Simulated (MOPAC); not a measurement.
# PM6-DH2X run of GeH2BrCl (SMILES [Cl][GeH2][Br])

Aim: the adiabatic ionisation energy of GeH2BrCl at PM6-DH2X, from 2 runs. 

The results are computed with MOPAC 23.2.5.

3 further runs of the same task are left out: 3 set aside as unsound or not needed.

### 1 The molecule

The species is GeH2BrCl (5 atoms), meant as a singlet with charge 0. SMILES: `[Cl][GeH2][Br]`. All atoms were displaced at random from a relaxed shape. The run starts from this shape.

Bond lengths: Cl1–Ge2 2.161 Å, Ge2–Br3 2.302 Å, Ge2–H4 1.540 Å, Ge2–H5 1.519 Å. Angles: Cl1–Ge2–Br3 108.9°, Cl1–Ge2–H4 106.3°, Cl1–Ge2–H5 108.2°, Br3–Ge2–H4 108.1°, Br3–Ge2–H5 109.6°, H4–Ge2–H5 115.6°.

### 2 A structure relaxation at PM6-DH2X

The input, run.mop:

```
gradients gnorm=0.02 cycles=300 singlet disp ef mullik pm6-dh2x threads=1 aux(precision=6)
optimise of BrClGeH2
[Cl][GeH2][Br]
Cl    -1.746542 +1     0.412726 +1     0.995578 +1
Ge     0.016275 +1     0.037267 +1    -0.197136 +1
Br     1.635315 +1    -0.908264 +1     1.138764 +1
H     -0.393514 +1    -1.000752 +1    -1.258260 +1
H      0.515001 +1     1.365771 +1    -0.738150 +1
```

Run with:

```sh
$ mopac run.mop
```

run.out:

```text
MOPAC v23.2.5
PM6-DH2X CALCULATION RESULTS

 *  PM6-DH2X   - CORRECT DISPERSION, HALOGEN AND HYDROGEN BOND TERMS USING PM6-DH2X
 *  SINGLET    - SPIN STATE DEFINED AS A SINGLET
 *  EF         - USE EF ROUTINE FOR MINIMUM SEARCH
 *  THREADS=1  - MULTI-THREADING NOT USED
 *  CYCLES=    - DO A MAXIMUM OF 300 STEPS
 *  GNORM      - EXIT WHEN GRADIENT NORM DROPS BELOW 0.020
 *  AUX        - OUTPUT AUXILIARY INFORMATION
 *  GRADIENTS  - ALL GRADIENTS TO BE PRINTED
 *  DISP       - PRINT DISPERSION AND HYDROGEN BOND ENERGIES
 *  MULLIK     - THE MULLIKEN ANALYSIS TO BE PERFORMED
gradients gnorm=0.02 cycles=300 singlet disp ef mullik pm6-dh2x threads=1 aux(precision=6)
 optimise of BrClGeH2
 [Cl][GeH2][Br]
   ATOM   CHEMICAL          X               Y               Z
  NUMBER   SYMBOL      (ANGSTROMS)     (ANGSTROMS)     (ANGSTROMS)

     1      Cl         -1.74654200  *   0.41272600  *   0.99557800  *
     2      Ge          0.01627500  *   0.03726700  *  -0.19713600  *
     3      Br          1.63531500  *  -0.90826400  *   1.13876400  *
     4       H         -0.39351400  *  -1.00075200  *  -1.25826000  *
     5       H          0.51500100  *   1.36577100  *  -0.73815000  *

          CARTESIAN COORDINATES

    NO.       ATOM           X           Y           Z

     1        Cl         -1.7465      0.4127      0.9956
     2        Ge          0.0163      0.0373     -0.1971
     3        Br          1.6353     -0.9083      1.1388
     4         H         -0.3935     -1.0008     -1.2583
     5         H          0.5150      1.3658     -0.7382

           Empirical Formula: H2 Cl Ge Br  =     5 atoms

      MOLECULAR POINT GROUP   :   Cs

 SINGLET STATE CALCULATION

      RHF CALCULATION, NO. OF DOUBLY OCCUPIED LEVELS = 10

          Geometry optimization using EF

          *********************************************
          *                                           *
          *                 WARNING                   *
          *                                           *
          *********************************************

          Dispersion parameters missing for Germanium

          *********************************************
          *                                           *
          *              END OF WARNING               *
          *                                           *
          *********************************************

          DIAGONAL MATRIX USED AS START HESSIAN

 CYCLE:     1 TIME:   0.008 TIME LEFT:  2.00D  GRAD.:    19.816 HEAT: -34.81360
 CYCLE:     2 TIME:   0.008 TIME LEFT:  2.00D  GRAD.:     7.434 HEAT: -35.06023
 CYCLE:     3 TIME:   0.000 TIME LEFT:  2.00D  GRAD.:     4.244 HEAT: -35.12956
 CYCLE:     4 TIME:   0.000 TIME LEFT:  2.00D  GRAD.:     3.870 HEAT: -35.18527
 CYCLE:     5 TIME:   0.000 TIME LEFT:  2.00D  GRAD.:     2.868 HEAT: -35.21676
 CYCLE:     6 TIME:   0.008 TIME LEFT:  2.00D  GRAD.:     1.823 HEAT: -35.22361
 CYCLE:     7 TIME:   0.000 TIME LEFT:  2.00D  GRAD.:     1.466 HEAT: -35.22772
 CYCLE:     8 TIME:   0.000 TIME LEFT:  2.00D  GRAD.:     1.424 HEAT: -35.23297
 CYCLE:     9 TIME:   0.008 TIME LEFT:  2.00D  GRAD.:     1.144 HEAT: -35.23714
 CYCLE:    10 TIME:   0.000 TIME LEFT:  2.00D  GRAD.:     0.305 HEAT: -35.23873
 CYCLE:    11 TIME:   0.000 TIME LEFT:  2.00D  GRAD.:     0.216 HEAT: -35.23891
 CYCLE:    12 TIME:   0.000 TIME LEFT:  2.00D  GRAD.:     0.181 HEAT: -35.23897
 CYCLE:    13 TIME:   0.008 TIME LEFT:  2.00D  GRAD.:     0.168 HEAT: -35.23905
 CYCLE:    14 TIME:   0.000 TIME LEFT:  2.00D  GRAD.:     0.133 HEAT: -35.23911
 CYCLE:    15 TIME:   0.000 TIME LEFT:  2.00D  GRAD.:     0.058 HEAT: -35.23915
 CYCLE:    16 TIME:   0.008 TIME LEFT:  2.00D  GRAD.:     0.038 HEAT: -35.23916
 CYCLE:    17 TIME:   0.000 TIME LEFT:  2.00D  GRAD.:     0.028 HEAT: -35.23916
 CYCLE:    18 TIME:   0.000 TIME LEFT:  2.00D  GRAD.:     0.016 HEAT: -35.23917

     GRADIENT =  0.01610 IS LESS THAN CUTOFF =  0.02000

 -------------------------------------------------------------------------------
 gradients gnorm=0.02 cycles=300 singlet disp ef mullik pm6-dh2x threads=1 aux(precision=6)
 optimise of BrClGeH2
 [Cl][GeH2][Br]

     GEOMETRY OPTIMISED USING EIGENVECTOR FOLLOWING (EF).
     SCF FIELD WAS ACHIEVED

                              PM6-DH2X CALCULATION

          FINAL HEAT OF FORMATION =        -35.23917 KCAL/MOL =    -147.44068 KJ/MOL

          TOTAL ENERGY            =     -13637.22425 KCAL/MOL = ELECTRONIC ENERGY + CORE-CORE REPULSION
          ENERGY OF ATOMS         =      13602.33978 KCAL/MOL
                              SUM =        -34.88448 KCAL/MOL
          DISPERSION ENERGY       =         -0.35469 KCAL/MOL
                              SUM =        -35.23917 KCAL/MOL = FINAL HEAT OF FORMATION

          TOTAL ENERGY            =       -591.36601 EV
          ELECTRONIC ENERGY       =      -1248.69914 EV
          CORE-CORE REPULSION     =        657.33313 EV
          COSMO AREA              =        121.80 SQUARE ANGSTROMS
          COSMO VOLUME            =        112.14 CUBIC ANGSTROMS

          GRADIENT NORM           =          0.01610          =       0.00720 PER ATOM
          IONIZATION POTENTIAL    =         10.736938 EV
          HOMO LUMO ENERGIES (EV) =        -10.737 -1.525
          NO. OF FILLED LEVELS    =         10
          MOLECULAR WEIGHT        =        189.9628         POINT GROUP:  Cs

          MOLECULAR DIMENSIONS (Angstroms)

            Atom       Atom       Distance
           Br     3   Cl     1     3.65486
            H     5    H     4     2.61850
            H     5   Cl     1     2.04460

          SCF CALCULATIONS        =         20

          WALL-CLOCK TIME         =      0.055 SECONDS
          COMPUTATION TIME        =      0.030 SECONDS

       FINAL  POINT  AND  DERIVATIVES

   PARAMETER     ATOM    TYPE            VALUE        GRADIENT
      1          1 Cl    CARTESIAN X    -1.755445     -0.003740  KCAL/ANGSTROM
      2          1 Cl    CARTESIAN Y     0.423134     -0.005594  KCAL/ANGSTROM
      3          1 Cl    CARTESIAN Z     0.988418     -0.004792  KCAL/ANGSTROM
      4          2 Ge    CARTESIAN X     0.017239     -0.007744  KCAL/ANGSTROM
      5          2 Ge    CARTESIAN Y     0.028198      0.006844  KCAL/ANGSTROM
      6          2 Ge    CARTESIAN Z    -0.204999      0.003891  KCAL/ANGSTROM
      7          3 Br    CARTESIAN X     1.644864      0.002885  KCAL/ANGSTROM
      8          3 Br    CARTESIAN Y    -0.908665     -0.000544  KCAL/ANGSTROM
      9          3 Br    CARTESIAN Z     1.137563      0.001248  KCAL/ANGSTROM
     10          4  H    CARTESIAN X    -0.415003      0.006585  KCAL/ANGSTROM
     11          4  H    CARTESIAN Y    -1.002887     -0.002649  KCAL/ANGSTROM
     12          4  H    CARTESIAN Z    -1.219453     -0.000674  KCAL/ANGSTROM
     13          5  H    CARTESIAN X     0.496091      0.002018  KCAL/ANGSTROM
     14          5  H    CARTESIAN Y     1.386715      0.001941  KCAL/ANGSTROM
     15          5  H    CARTESIAN Z    -0.657078      0.000322  KCAL/ANGSTROM

   ATOM   CHEMICAL          X               Y               Z
  NUMBER   SYMBOL      (ANGSTROMS)     (ANGSTROMS)     (ANGSTROMS)

     1      Cl         -1.75544494  *   0.42313386  *   0.98841825  *
     2      Ge          0.01723872  *   0.02819818  *  -0.20499864  *
     3      Br          1.64486404  *  -0.90866540  *   1.13756344  *
     4       H         -0.41500296  *  -1.00288708  *  -1.21945265  *
     5       H          0.49609064  *   1.38671530  *  -0.65707790  *

                             CARTESIAN COORDINATES

   1   Cl       -1.755444943     0.423133855     0.988418254
   2   Ge        0.017238721     0.028198177    -0.204998636
   3   Br        1.644864044    -0.908665403     1.137563438
   4    H       -0.415002961    -1.002887081    -1.219452652
   5    H        0.496090637     1.386715297    -0.657077904

           Empirical Formula: H2 Cl Ge Br  =     5 atoms

      MOLECULAR POINT GROUP   :   Cs

                  EIGENVALUES
 -27.40683 -26.46021 -20.20726 -14.07943 -13.77394 -13.18754 -11.38437 -11.13354
 -10.97512 -10.73694  -1.52501  -1.24268   1.81801   1.89100  89.87625  89.99044
  90.00756  90.66274  90.66305 113.97293 113.97860 114.04092 114.32892 114.33148

              NET ATOMIC CHARGES AND DIPOLE CONTRIBUTIONS

  ATOM NO.   TYPE          CHARGE      No. of ELECS.   s-Pop       p-Pop       d-Pop
    1         Cl          -0.275165        7.2752     1.99691     5.27510     0.00316
    2         Ge           0.351615        3.6484     1.20100     2.44738
    3         Br          -0.233383        7.2334     1.98178     5.24723     0.00437
    4          H           0.078459        0.9215     0.92154
    5          H           0.078473        0.9215     0.92153
 DIPOLE           X         Y         Z       TOTAL
 POINT-CHG.     0.536     0.652    -3.635     3.732
 HYBRID         0.024    -0.192     0.775     0.799
 SUM            0.560     0.460    -2.860     2.950

          ATOMIC ORBITAL ELECTRON POPULATIONS

     Atom    s        px        py        pz      x^2-y^2     xz        z^2       yz        xy
    1 Cl   1.99691   1.52761   1.96121   1.78628   0.00079   0.00146   0.00024   0.00024   0.00043
    2 Ge   1.20100   0.70705   0.94962   0.79071
    3 Br   1.98178   1.61445   1.87455   1.75822   0.00066   0.00162   0.00042   0.00074   0.00093
    4  H   0.92154
    5  H   0.92153

           MULLIKEN POPULATION ANALYSIS

        MULLIKEN POPULATIONS AND CHARGES

      NO.  ATOM   POPULATION      CHARGE
        1   Cl     7.216445     -0.216445
        2   Ge     3.866896      0.133104
        3   Br     7.156241     -0.156241
        4    H     0.880214      0.119786
        5    H     0.880203      0.119797

          Chemical-Potential Equalization

          Energy                    =                  NaN   kcal/mol
          Pot(1)                    =                  NaN   eV
          Dipole correction(1)      =                  NaN   au

 *                    *
 * JOB ENDED NORMALLY *
 *                    *

 TOTAL JOB TIME:             0.05 SECONDS

 == MOPAC DONE ==
```

It took 0.08 s on 1 thread of AMD EPYC 9R45 (Zen 5), shared host.

The path in brief:

```tsv
step	energy from the first frame kept (eV)	largest force (eV/Å)
0	0.0000	0.6517
1	-0.0107	0.1645
2	-0.0137	0.1135
3	-0.0161	0.1142
4	-0.0175	0.0857
5	-0.0178	0.0548
6	-0.0180	0.0399
7	-0.0182	0.0530
8	-0.0184	0.0412
9	-0.0184	0.0095
10	-0.0184	0.0054
11	-0.0184	0.0041
12	-0.0185	0.0050
13	-0.0185	0.0044
14	-0.0185	0.0020
15	-0.0185	0.0012
16	-0.0185	0.0008
17	-0.0185	0.0005
```

After the run. Bond lengths: Cl1–Ge2 2.173 Å, Ge2–Br3 2.309 Å, Ge2–H4 1.510 Å, Ge2–H5 1.510 Å. Angles: Cl1–Ge2–Br3 109.2°, Cl1–Ge2–H4 105.0°, Cl1–Ge2–H5 105.0°, Br3–Ge2–H4 108.4°, Br3–Ge2–H5 108.4°, H4–Ge2–H5 120.3°.

(Part 1 of 2 ends here.)
